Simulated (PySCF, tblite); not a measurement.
# C₂H₄F₂: bond homolysis, EPR parameters, part 3 of 4

tblite 0.8.0 and PySCF 2.14.0. Atoms count from 0. Earlier steps stand in the parts before.

## (26) Single point (C2H3F2 radical, C[C](F)F): PBE-D3(BJ)/def2-TZVPD

Geometry: PBE0-D3(BJ)/def2-SVP.

What the job is given:

```
{"job": {"kind": "sp", "xc": "PBE", "basis": "def2-TZVPD", "d3": "d3bj", "grid": 2}, "charge": 0, "multiplicity": 2}
C     -0.651916    -0.371030     0.131483
C      0.584472     0.373931    -0.204950
F      1.329566    -0.162098    -1.164676
F      0.424845     1.672706    -0.425569
H     -1.345006    -0.381857    -0.730722
H     -0.408204    -1.408617     0.394753
H     -1.159264     0.105361     0.980562
```

Output:

```text
coarse grid: 6208 points
cycle   1  E = -277.3987589371  dE =  4.115e-01  |g| = 4.700e-01  |ddm| = 1.641e+00
cycle   2  E = -277.2284564293  dE =  1.703e-01  |g| = 8.739e-01  |ddm| = 7.109e-01
cycle   3  E = -277.4692194996  dE = -2.408e-01  |g| = 1.006e-01  |ddm| = 4.216e-01
cycle   4  E = -277.4729174105  dE = -3.698e-03  |g| = 3.475e-02  |ddm| = 8.138e-02
cycle   5  E = -277.4734421512  dE = -5.247e-04  |g| = 5.786e-03  |ddm| = 2.572e-02
cycle   6  E = -277.4734569558  dE = -1.480e-05  |g| = 2.212e-03  |ddm| = 8.633e-03
cycle   7  E = -277.4734592391  dE = -2.283e-06  |g| = 6.466e-04  |ddm| = 3.241e-03
final grid: 61744 points
cycle   8  E = -277.4777554709  dE = -7.967e-05  |g| = 6.413e-03  |ddm| = 8.705e-02
cycle   9  E = -277.4777232615  dE =  3.221e-05  |g| = 1.102e-02  |ddm| = 1.141e-02
cycle  10  E = -277.4777723282  dE = -4.907e-05  |g| = 1.561e-03  |ddm| = 6.639e-03
cycle  11  E = -277.4777730409  dE = -7.127e-07  |g| = 2.476e-04  |ddm| = 9.229e-04
cycle  12  E = -277.4777730645  dE = -2.367e-08  |g| = 6.560e-05  |ddm| = 1.798e-04
cycle  13  E = -277.4777730664  dE = -1.828e-09  |g| = 2.072e-05  |ddm| = 8.462e-05
converged SCF energy = -277.4777730664
```

Wall time 11 s (1 thread of Arm Neoverse V1, shared host); peak memory 0.54 GiB.

## (27) Single point (H radical): PBE-D3(BJ)/def2-TZVPD

Geometry: atom.

What the job is given:

```
{"job": {"kind": "sp", "xc": "PBE", "basis": "def2-TZVPD", "d3": "d3bj", "grid": 2}, "charge": 0, "multiplicity": 2}
H      0.000000     0.000000     0.000000
```

Output:

```text
coarse grid: 624 points
cycle   1  E = -0.4963127014  dE = -5.083e-02  |g| = 4.842e-02  |ddm| = 3.737e-01
cycle   2  E = -0.4995949534  dE = -3.282e-03  |g| = 6.784e-03  |ddm| = 1.446e-01
cycle   3  E = -0.4996596535  dE = -6.470e-05  |g| = 5.292e-05  |ddm| = 1.763e-02
cycle   4  E = -0.4996596584  dE = -4.864e-09  |g| = 3.860e-06  |ddm| = 1.804e-04
final grid: 5376 points
cycle   5  E = -0.4996387452  dE = -1.244e-07  |g| = 5.612e-05  |ddm| = 9.932e-04
cycle   6  E = -0.4996387469  dE = -1.626e-09  |g| = 4.313e-06  |ddm| = 4.526e-05
converged SCF energy = -0.4996387469
```

Run time: 0.05 s. Hardware: 1 thread of Arm Neoverse V1, shared host.

## (28) Single point (CH3 radical): PBE-D3(BJ)/def2-TZVPD

Geometry: PBE0-D3(BJ)/def2-SVP.

What the job is given:

```
{"job": {"kind": "sp", "xc": "PBE", "basis": "def2-TZVPD", "d3": "d3bj", "grid": 2}, "charge": 0, "multiplicity": 2}
C     -0.999704    -0.304854     0.116437
H     -1.135189    -0.180714    -0.958369
H     -0.671265    -1.264184     0.517441
H     -1.191707     0.530665     0.790268
```

Output:

```text
coarse grid: 2952 points
cycle   1  E = -39.7740247518  dE = -1.636e-01  |g| = 1.782e-01  |ddm| = 8.113e-01
cycle   2  E = -39.7614393803  dE =  1.259e-02  |g| = 2.339e-01  |ddm| = 2.562e-01
cycle   3  E = -39.7921916872  dE = -3.075e-02  |g| = 1.151e-02  |ddm| = 1.497e-01
cycle   4  E = -39.7922698170  dE = -7.813e-05  |g| = 1.686e-03  |ddm| = 1.626e-02
cycle   5  E = -39.7922726513  dE = -2.834e-06  |g| = 3.013e-04  |ddm| = 3.206e-03
final grid: 27328 points
cycle   6  E = -39.7891923787  dE = -1.584e-05  |g| = 4.028e-03  |ddm| = 4.148e-02
cycle   7  E = -39.7891850983  dE =  7.280e-06  |g| = 5.386e-03  |ddm| = 5.976e-03
cycle   8  E = -39.7892003399  dE = -1.524e-05  |g| = 1.221e-04  |ddm| = 3.313e-03
cycle   9  E = -39.7892003495  dE = -9.647e-09  |g| = 1.639e-05  |ddm| = 1.127e-04
converged SCF energy = -39.7892003495
```

It took 0.76 s on 1 thread of Arm Neoverse V1, shared host.

## (29) Single point (CHF₂ radical): PBE-D3(BJ)/def2-TZVPD

Geometry: PBE0-D3(BJ)/def2-SVP.

What the job is given:

```
{"job": {"kind": "sp", "xc": "PBE", "basis": "def2-TZVPD", "d3": "d3bj", "grid": 2}, "charge": 0, "multiplicity": 2}
C      1.048182     0.233468    -0.386488
F      0.237531     1.270447    -0.333422
F      0.655590    -0.736535     0.413097
H      2.115614     0.487582    -0.298977
```

Output:

```text
coarse grid: 3880 points
cycle   1  E = -238.1376536453  dE =  3.638e-01  |g| = 4.006e-01  |ddm| = 1.138e+00
cycle   2  E = -237.9826251544  dE =  1.550e-01  |g| = 8.205e-01  |ddm| = 5.438e-01
cycle   3  E = -238.1842031835  dE = -2.016e-01  |g| = 4.323e-02  |ddm| = 3.559e-01
cycle   4  E = -238.1849106118  dE = -7.074e-04  |g| = 7.898e-03  |ddm| = 5.530e-02
cycle   5  E = -238.1849401195  dE = -2.951e-05  |g| = 2.404e-03  |ddm| = 1.252e-02
cycle   6  E = -238.1849424086  dE = -2.289e-06  |g| = 9.167e-04  |ddm| = 4.037e-03
final grid: 39792 points
cycle   7  E = -238.1913350819  dE = -5.925e-05  |g| = 3.935e-03  |ddm| = 4.047e-02
cycle   8  E = -238.1913262998  dE =  8.782e-06  |g| = 6.314e-03  |ddm| = 8.607e-03
cycle   9  E = -238.1913410539  dE = -1.475e-05  |g| = 1.179e-03  |ddm| = 4.735e-03
cycle  10  E = -238.1913414737  dE = -4.199e-07  |g| = 1.378e-04  |ddm| = 7.916e-04
cycle  11  E = -238.1913414807  dE = -7.001e-09  |g| = 2.178e-05  |ddm| = 1.745e-04
converged SCF energy = -238.1913414807
```

It took 3.7 s on 1 thread of Arm Neoverse V1, shared host.

## (30) Single point (C2H4F radical): PBE-D3(BJ)/def2-TZVPD

Geometry: PBE0-D3(BJ)/def2-SVP.

What the job is given:

```
{"job": {"kind": "sp", "xc": "PBE", "basis": "def2-TZVPD", "d3": "d3bj", "grid": 2}, "charge": 0, "multiplicity": 2}
C     -0.727949    -0.246527     0.070305
C      0.613023     0.367554     0.078298
F      0.684266     1.621263    -0.379799
H     -1.174873    -0.206962    -0.936916
H     -0.666843    -1.298698     0.382690
H     -1.429730     0.270238     0.755562
H      1.381069     0.135945     0.823989
```

Output:

```text
coarse grid: 5744 points
cycle   1  E = -178.2228784728  dE =  1.408e-01  |g| = 3.481e-01  |ddm| = 1.549e+00
cycle   2  E = -178.1400636123  dE =  8.281e-02  |g| = 6.021e-01  |ddm| = 7.927e-01
cycle   3  E = -178.2673732345  dE = -1.273e-01  |g| = 9.867e-02  |ddm| = 4.615e-01
cycle   4  E = -178.2705261164  dE = -3.153e-03  |g| = 3.371e-02  |ddm| = 9.472e-02
cycle   5  E = -178.2710120713  dE = -4.860e-04  |g| = 4.793e-03  |ddm| = 2.396e-02
cycle   6  E = -178.2710224033  dE = -1.033e-05  |g| = 1.330e-03  |ddm| = 7.919e-03
cycle   7  E = -178.2710232821  dE = -8.788e-07  |g| = 6.866e-04  |ddm| = 4.046e-03
final grid: 55512 points
cycle   8  E = -178.2686098264  dE = -4.994e-05  |g| = 6.408e-03  |ddm| = 1.106e-01
cycle   9  E = -178.2685788258  dE =  3.100e-05  |g| = 1.045e-02  |ddm| = 1.988e-02
cycle  10  E = -178.2686284111  dE = -4.959e-05  |g| = 1.801e-03  |ddm| = 1.149e-02
cycle  11  E = -178.2686293678  dE = -9.567e-07  |g| = 2.262e-04  |ddm| = 1.385e-03
cycle  12  E = -178.2686293869  dE = -1.910e-08  |g| = 4.449e-05  |ddm| = 1.946e-04
cycle  13  E = -178.2686293876  dE = -7.341e-10  |g| = 2.274e-05  |ddm| = 9.579e-05
converged SCF energy = -178.2686293876
```

It took 7.3 s on 1 thread of Arm Neoverse V1, shared host.

## (31) Single point (F radical): PBE-D3(BJ)/def2-TZVPD

Geometry: atom.

What the job is given:

```
{"job": {"kind": "sp", "xc": "PBE", "basis": "def2-TZVPD", "d3": "d3bj", "grid": 2}, "charge": 0, "multiplicity": 2}
F      0.000000     0.000000     0.000000
```

Output:

```text
coarse grid: 1088 points
cycle   1  E = -99.6629723227  dE = -2.493e-02  |g| = 1.226e-01  |ddm| = 4.757e-01
cycle   2  E = -99.6667623560  dE = -3.790e-03  |g| = 1.553e-02  |ddm| = 5.105e-02
cycle   3  E = -99.6667774513  dE = -1.510e-05  |g| = 1.382e-02  |ddm| = 1.043e-02
cycle   4  E = -99.6668285767  dE = -5.113e-05  |g| = 3.403e-03  |ddm| = 6.579e-03
cycle   5  E = -99.6668319038  dE = -3.327e-06  |g| = 2.378e-04  |ddm| = 1.460e-03
final grid: 11608 points
cycle   6  E = -99.6704928101  dE = -4.904e-06  |g| = 8.941e-04  |ddm| = 3.203e-03
cycle   7  E = -99.6704926836  dE =  1.265e-07  |g| = 1.116e-03  |ddm| = 7.418e-04
cycle   8  E = -99.6704930288  dE = -3.453e-07  |g| = 4.242e-05  |ddm| = 4.358e-04
cycle   9  E = -99.6704930296  dE = -7.155e-10  |g| = 5.521e-06  |ddm| = 2.732e-05
converged SCF energy = -99.6704930296
```

Run time: 0.2 s. Hardware: 1 thread of Arm Neoverse V1, shared host.

## (32) Single point (C2H3F2 radical, [CH2]C(F)F): PBE-D3(BJ)/def2-TZVPD

Geometry: PBE0-D3(BJ)/def2-SVP.

What the job is given:

```
{"job": {"kind": "sp", "xc": "PBE", "basis": "def2-TZVPD", "d3": "d3bj", "grid": 2}, "charge": 0, "multiplicity": 2}
C     -0.664922    -0.239470     0.203469
C      0.739708     0.203775     0.071205
F      1.350263    -0.440901    -0.954734
F      0.802157     1.534150    -0.166326
H     -0.891758    -1.306340     0.172154
H     -1.437281     0.481848     0.473298
H      1.340078     0.000902     0.982573
```

Output:

```text
coarse grid: 6208 points
cycle   1  E = -277.3906075442  dE =  3.649e-01  |g| = 4.710e-01  |ddm| = 1.472e+00
cycle   2  E = -277.2111155600  dE =  1.795e-01  |g| = 9.122e-01  |ddm| = 7.015e-01
cycle   3  E = -277.4585792862  dE = -2.475e-01  |g| = 6.884e-02  |ddm| = 4.337e-01
cycle   4  E = -277.4601055438  dE = -1.526e-03  |g| = 3.670e-02  |ddm| = 7.812e-02
cycle   5  E = -277.4607439532  dE = -6.384e-04  |g| = 6.174e-03  |ddm| = 2.903e-02
cycle   6  E = -277.4607539722  dE = -1.002e-05  |g| = 4.177e-03  |ddm| = 7.081e-03
cycle   7  E = -277.4607591669  dE = -5.195e-06  |g| = 1.189e-03  |ddm| = 2.769e-03
final grid: 61744 points
cycle   8  E = -277.4655652179  dE = -7.534e-05  |g| = 7.232e-03  |ddm| = 8.440e-02
cycle   9  E = -277.4655237322  dE =  4.149e-05  |g| = 1.317e-02  |ddm| = 1.122e-02
cycle  10  E = -277.4655846982  dE = -6.097e-05  |g| = 1.384e-03  |ddm| = 6.925e-03
cycle  11  E = -277.4655853320  dE = -6.338e-07  |g| = 3.370e-04  |ddm| = 1.132e-03
cycle  12  E = -277.4655853751  dE = -4.305e-08  |g| = 1.175e-04  |ddm| = 2.749e-04
cycle  13  E = -277.4655853787  dE = -3.623e-09  |g| = 4.434e-05  |ddm| = 7.808e-05
converged SCF energy = -277.4655853787
```

It took 11 s on 1 thread of Arm Neoverse V1, shared host; peak memory 0.54 GiB.

## (33) Bond homolysis: PBE-D3(BJ)/def2-TZVPD

This step combines the energies above: geometries from PBE0-D3(BJ)/def2-SVP, zero-point and thermal terms from PBE0-D3(BJ)/def2-SVP.

What the job is given:

```
{"job": {"kind": "bd", "cap": 8, "geom": {"xc": "PBE0", "basis": "def2-SVP", "d3": "d3bj", "grid": 1}, "hess": 1, "level": {"xc": "PBE", "basis": "def2-TZVPD", "d3": "d3bj"}}, "charge": 0, "multiplicity": 1}
C     -0.737259    -0.227324     0.105600
C      0.692436     0.203778    -0.037244
F      1.344306    -0.616176    -0.895996
F      0.751119     1.457537    -0.544682
H     -1.217654    -0.208524    -0.883162
H     -0.789441    -1.246998     0.510975
H     -1.274593     0.454834     0.778351
H      1.248720     0.200286     0.917749
```

Output (the driver's rows laid out field by field):

```text
homolysis bond by bond, PBE-D3(BJ)/def2-TZVPD // PBE0-D3(BJ)/def2-SVP

row 1
  atoms                   1 7
  elements                C H
  length                  1.1052
  fragments               formula C2H3F2, charge 0, multiplicity 2, smiles C[C](F)F, kept yes, pieces 1, point_group Cs, largest_spin C 0.777; formula H, charge 0, multiplicity 2, smiles [H], kept yes, pieces 1
  electronic              423.86
  zero_kelvin             388.49
  enthalpy                394.92
  free_energy             358.55

row 2
  atoms                   0 1
  elements                C C
  length                  1.5001
  fragments               formula CH3, charge 0, multiplicity 2, smiles [CH3], kept yes, pieces 1, point_group D3h, largest_spin C 1.084; formula CHF2, charge 0, multiplicity 2, smiles F[CH]F, kept yes, pieces 1, point_group Cs, largest_spin C 0.808
  electronic              415.64
  zero_kelvin             384.48
  enthalpy                392.05
  free_energy             341.13

row 3
  atoms                   1 2
  elements                C F
  length                  1.3545
  fragments               formula C2H4F, charge 0, multiplicity 2, smiles C[CH]F, kept yes, pieces 1, point_group C1, largest_spin C 0.867; formula F, charge 0, multiplicity 2, smiles [F], kept yes, pieces 1
  electronic              524.39
  zero_kelvin             505.24
  enthalpy                510.98
  free_energy             465.68

row 4
  atoms                   0 4
  elements                C H
  length                  1.0994
  fragments               formula C2H3F2, charge 0, multiplicity 2, smiles [CH2]C(F)F, kept yes, pieces 1, point_group C1, largest_spin C 1.005; formula H, charge 0, multiplicity 2, smiles [H], kept yes, pieces 1
  electronic              455.86
  zero_kelvin             415.7
  enthalpy                423.29
  free_energy             384.41
```

Run time: 45 s. Hardware: 1 thread of Arm Neoverse V1, shared host; peak memory 0.54 GiB.

Dissociation energies (kJ/mol, gas phase, 298 K for the thermal columns):

```
 bond         fragments  electronic  enthalpy  free energy
C1–H7    C[C](F)F + [H]       423.9     394.9        358.6
C0–C1    [CH3] + F[CH]F       415.6     392.1        341.1
C1–F2      C[CH]F + [F]       524.4     511.0        465.7
C0–H4  [CH2]C(F)F + [H]       455.9     423.3        384.4
```

## (34) Single point (C2H4F2): M06-2X/aug-pcseg-1

Geometry: PBE0-D3(BJ)/def2-SVP.

What the job is given:

```
{"job": {"kind": "sp", "xc": "M06-2X", "basis": "aug-pcseg-1", "grid": 3}, "charge": 0, "multiplicity": 1}
C     -0.737259    -0.227324     0.105600
C      0.692436     0.203778    -0.037244
F      1.344306    -0.616176    -0.895996
F      0.751119     1.457537    -0.544682
H     -1.217654    -0.208524    -0.883162
H     -0.789441    -1.246998     0.510975
H     -1.274593     0.454834     0.778351
H      1.248720     0.200286     0.917749
```

Output:

```text
coarse grid: 30848 points
cycle   1  E = -278.0982446035  dE =  4.559e-01  |g| = 5.898e-01  |ddm| = 3.214e+00
cycle   2  E = -278.0940380502  dE =  4.207e-03  |g| = 6.654e-01  |ddm| = 9.344e-01
cycle   3  E = -278.1662024927  dE = -7.216e-02  |g| = 4.385e-02  |ddm| = 4.972e-01
cycle   4  E = -278.1665163944  dE = -3.139e-04  |g| = 1.849e-02  |ddm| = 5.297e-02
cycle   5  E = -278.1665916465  dE = -7.525e-05  |g| = 2.924e-03  |ddm| = 2.885e-02
cycle   6  E = -278.1665939909  dE = -2.344e-06  |g| = 4.235e-04  |ddm| = 4.376e-03
final grid: 95992 points
cycle   7  E = -278.1664876838  dE = -3.405e-06  |g| = 7.798e-04  |ddm| = 1.675e-02
cycle   8  E = -278.1664877684  dE = -8.456e-08  |g| = 6.709e-04  |ddm| = 1.932e-03
cycle   9  E = -278.1664878543  dE = -8.593e-08  |g| = 1.122e-04  |ddm| = 6.382e-04
cycle  10  E = -278.1664878566  dE = -2.304e-09  |g| = 6.533e-05  |ddm| = 2.035e-04
converged SCF energy = -278.1664878566
```

Run time: 7.3 s. Hardware: 1 thread of Arm Neoverse V1, shared host; peak memory 0.66 GiB.

## (35) Single point (C2H3F2 radical, C[C](F)F): M06-2X/aug-pcseg-1

Geometry: PBE0-D3(BJ)/def2-SVP.

What the job is given:

```
{"job": {"kind": "sp", "xc": "M06-2X", "basis": "aug-pcseg-1", "grid": 3}, "charge": 0, "multiplicity": 2}
C     -0.651916    -0.371030     0.131483
C      0.584472     0.373931    -0.204950
F      1.329566    -0.162098    -1.164676
F      0.424845     1.672706    -0.425569
H     -1.345006    -0.381857    -0.730722
H     -0.408204    -1.408617     0.394753
H     -1.159264     0.105361     0.980562
```

Output:

```text
coarse grid: 28376 points
cycle   1  E = -277.4300489966  dE =  5.196e-01  |g| = 3.972e-01  |ddm| = 2.444e+00
cycle   2  E = -277.4315242075  dE = -1.475e-03  |g| = 4.436e-01  |ddm| = 9.935e-01
cycle   3  E = -277.4980748116  dE = -6.655e-02  |g| = 4.391e-02  |ddm| = 3.484e-01
cycle   4  E = -277.4990394791  dE = -9.647e-04  |g| = 1.695e-02  |ddm| = 6.703e-02
cycle   5  E = -277.4993159648  dE = -2.765e-04  |g| = 5.601e-03  |ddm| = 4.921e-02
cycle   6  E = -277.4993551380  dE = -3.917e-05  |g| = 2.034e-03  |ddm| = 1.453e-02
cycle   7  E = -277.4993603728  dE = -5.235e-06  |g| = 7.334e-04  |ddm| = 6.428e-03
final grid: 86184 points
cycle   8  E = -277.4995074514  dE = -4.067e-06  |g| = 1.183e-03  |ddm| = 1.150e-02
cycle   9  E = -277.4995077794  dE = -3.280e-07  |g| = 1.063e-03  |ddm| = 2.152e-03
cycle  10  E = -277.4995082979  dE = -5.185e-07  |g| = 1.582e-04  |ddm| = 9.688e-04
cycle  11  E = -277.4995083160  dE = -1.810e-08  |g| = 1.108e-04  |ddm| = 2.879e-04
cycle  12  E = -277.4995083249  dE = -8.832e-09  |g| = 1.925e-05  |ddm| = 2.332e-04
converged SCF energy = -277.4995083249
```

Wall time 14 s (1 thread of Arm Neoverse V1, shared host); peak memory 0.59 GiB.

## (36) Single point (H radical): M06-2X/aug-pcseg-1

Geometry: atom.

What the job is given:

```
{"job": {"kind": "sp", "xc": "M06-2X", "basis": "aug-pcseg-1", "grid": 3}, "charge": 0, "multiplicity": 2}
H      0.000000     0.000000     0.000000
```

Output:

```text
coarse grid: 2472 points
cycle   1  E = -0.4921779952  dE = -9.773e-02  |g| = 6.079e-02  |ddm| = 4.479e-01
cycle   2  E = -0.4981453374  dE = -5.967e-03  |g| = 7.313e-03  |ddm| = 1.279e-01
cycle   3  E = -0.4982771725  dE = -1.318e-04  |g| = 7.317e-04  |ddm| = 2.383e-02
cycle   4  E = -0.4982787347  dE = -1.562e-06  |g| = 1.662e-05  |ddm| = 3.384e-03
final grid: 9808 points
cycle   5  E = -0.4982790328  dE = -3.831e-10  |g| = 2.216e-06  |ddm| = 3.585e-05
converged SCF energy = -0.4982790328
```

Run time: 0.09 s. Hardware: 1 thread of Arm Neoverse V1, shared host.

## (37) Single point (CH3 radical): M06-2X/aug-pcseg-1

Geometry: PBE0-D3(BJ)/def2-SVP.

What the job is given:

```
{"job": {"kind": "sp", "xc": "M06-2X", "basis": "aug-pcseg-1", "grid": 3}, "charge": 0, "multiplicity": 2}
C     -0.999704    -0.304854     0.116437
H     -1.135189    -0.180714    -0.958369
H     -0.671265    -1.264184     0.517441
H     -1.191707     0.530665     0.790268
```

Output:

```text
coarse grid: 12600 points
cycle   1  E = -39.7960105225  dE = -1.835e-01  |g| = 6.842e-02  |ddm| = 1.389e+00
cycle   2  E = -39.7999763018  dE = -3.966e-03  |g| = 1.977e-02  |ddm| = 1.190e-01
cycle   3  E = -39.8003357002  dE = -3.594e-04  |g| = 1.206e-02  |ddm| = 3.553e-02
cycle   4  E = -39.8004362087  dE = -1.005e-04  |g| = 2.895e-03  |ddm| = 1.363e-02
cycle   5  E = -39.8004497318  dE = -1.352e-05  |g| = 4.803e-04  |ddm| = 7.201e-03
cycle   6  E = -39.8004500773  dE = -3.455e-07  |g| = 3.911e-05  |ddm| = 1.451e-03
final grid: 43544 points
cycle   7  E = -39.8004445938  dE = -1.488e-06  |g| = 2.978e-04  |ddm| = 3.710e-03
cycle   8  E = -39.8004446791  dE = -8.529e-08  |g| = 1.280e-04  |ddm| = 4.268e-04
cycle   9  E = -39.8004446946  dE = -1.556e-08  |g| = 7.007e-05  |ddm| = 1.907e-04
cycle  10  E = -39.8004447000  dE = -5.386e-09  |g| = 1.426e-05  |ddm| = 1.167e-04
converged SCF energy = -39.8004447000
```

It took 1.7 s on 1 thread of Arm Neoverse V1, shared host.

## (38) Single point (CHF2 radical): M06-2X/aug-pcseg-1

Geometry: PBE0-D3(BJ)/def2-SVP.

What the job is given:

```
{"job": {"kind": "sp", "xc": "M06-2X", "basis": "aug-pcseg-1", "grid": 3}, "charge": 0, "multiplicity": 2}
C      1.048182     0.233468    -0.386488
F      0.237531     1.270447    -0.333422
F      0.655590    -0.736535     0.413097
H      2.115614     0.487582    -0.298977
```

Output:

```text
coarse grid: 18256 points
cycle   1  E = -238.1372220230  dE =  3.750e-01  |g| = 3.773e-01  |ddm| = 1.534e+00
cycle   2  E = -238.1394785125  dE = -2.256e-03  |g| = 4.173e-01  |ddm| = 5.549e-01
cycle   3  E = -238.1982780993  dE = -5.880e-02  |g| = 4.422e-02  |ddm| = 2.588e-01
cycle   4  E = -238.1991737544  dE = -8.957e-04  |g| = 1.315e-02  |ddm| = 4.137e-02
cycle   5  E = -238.1994004549  dE = -2.267e-04  |g| = 4.181e-03  |ddm| = 3.167e-02
cycle   6  E = -238.1994298833  dE = -2.943e-05  |g| = 1.276e-03  |ddm| = 9.648e-03
cycle   7  E = -238.1994324922  dE = -2.609e-06  |g| = 2.811e-04  |ddm| = 3.370e-03
final grid: 52456 points
cycle   8  E = -238.1995620389  dE = -2.180e-06  |g| = 4.923e-04  |ddm| = 3.961e-03
cycle   9  E = -238.1995621227  dE = -8.380e-08  |g| = 4.487e-04  |ddm| = 8.089e-04
cycle  10  E = -238.1995621864  dE = -6.367e-08  |g| = 1.009e-04  |ddm| = 2.835e-04
cycle  11  E = -238.1995621939  dE = -7.496e-09  |g| = 3.539e-05  |ddm| = 1.667e-04
converged SCF energy = -238.1995621939
```

Run time: 4.2 s. Hardware: 1 thread of Arm Neoverse V1, shared host.

## (39) Single point (C2H4F radical): M06-2X/aug-pcseg-1

Geometry: PBE0-D3(BJ)/def2-SVP.

What the job is given:

```
{"job": {"kind": "sp", "xc": "M06-2X", "basis": "aug-pcseg-1", "grid": 3}, "charge": 0, "multiplicity": 2}
C     -0.727949    -0.246527     0.070305
C      0.613023     0.367554     0.078298
F      0.684266     1.621263    -0.379799
H     -1.174873    -0.206962    -0.936916
H     -0.666843    -1.298698     0.382690
H     -1.429730     0.270238     0.755562
H      1.381069     0.135945     0.823989
```

Output:

```text
coarse grid: 25552 points
cycle   1  E = -178.2594093419  dE =  2.319e-01  |g| = 2.533e-01  |ddm| = 2.241e+00
cycle   2  E = -178.2651579614  dE = -5.749e-03  |g| = 2.689e-01  |ddm| = 5.018e-01
cycle   3  E = -178.2893661232  dE = -2.421e-02  |g| = 3.526e-02  |ddm| = 1.928e-01
cycle   4  E = -178.2899893060  dE = -6.232e-04  |g| = 1.405e-02  |ddm| = 5.659e-02
cycle   5  E = -178.2901477634  dE = -1.585e-04  |g| = 5.062e-03  |ddm| = 3.425e-02
cycle   6  E = -178.2901733847  dE = -2.562e-05  |g| = 1.371e-03  |ddm| = 1.087e-02
cycle   7  E = -178.2901762918  dE = -2.907e-06  |g| = 4.105e-04  |ddm| = 5.239e-03
final grid: 81736 points
cycle   8  E = -178.2900173313  dE = -4.323e-06  |g| = 7.888e-04  |ddm| = 1.247e-02
cycle   9  E = -178.2900175943  dE = -2.630e-07  |g| = 5.803e-04  |ddm| = 2.011e-03
cycle  10  E = -178.2900177630  dE = -1.687e-07  |g| = 9.864e-05  |ddm| = 5.893e-04
cycle  11  E = -178.2900177756  dE = -1.264e-08  |g| = 3.233e-05  |ddm| = 3.609e-04
cycle  12  E = -178.2900177765  dE = -8.973e-10  |g| = 2.067e-05  |ddm| = 8.801e-05
converged SCF energy = -178.2900177765
```

Wall time 10 s (1 thread of Arm Neoverse V1, shared host); peak memory 0.53 GiB.

[end of part 3 of 4]
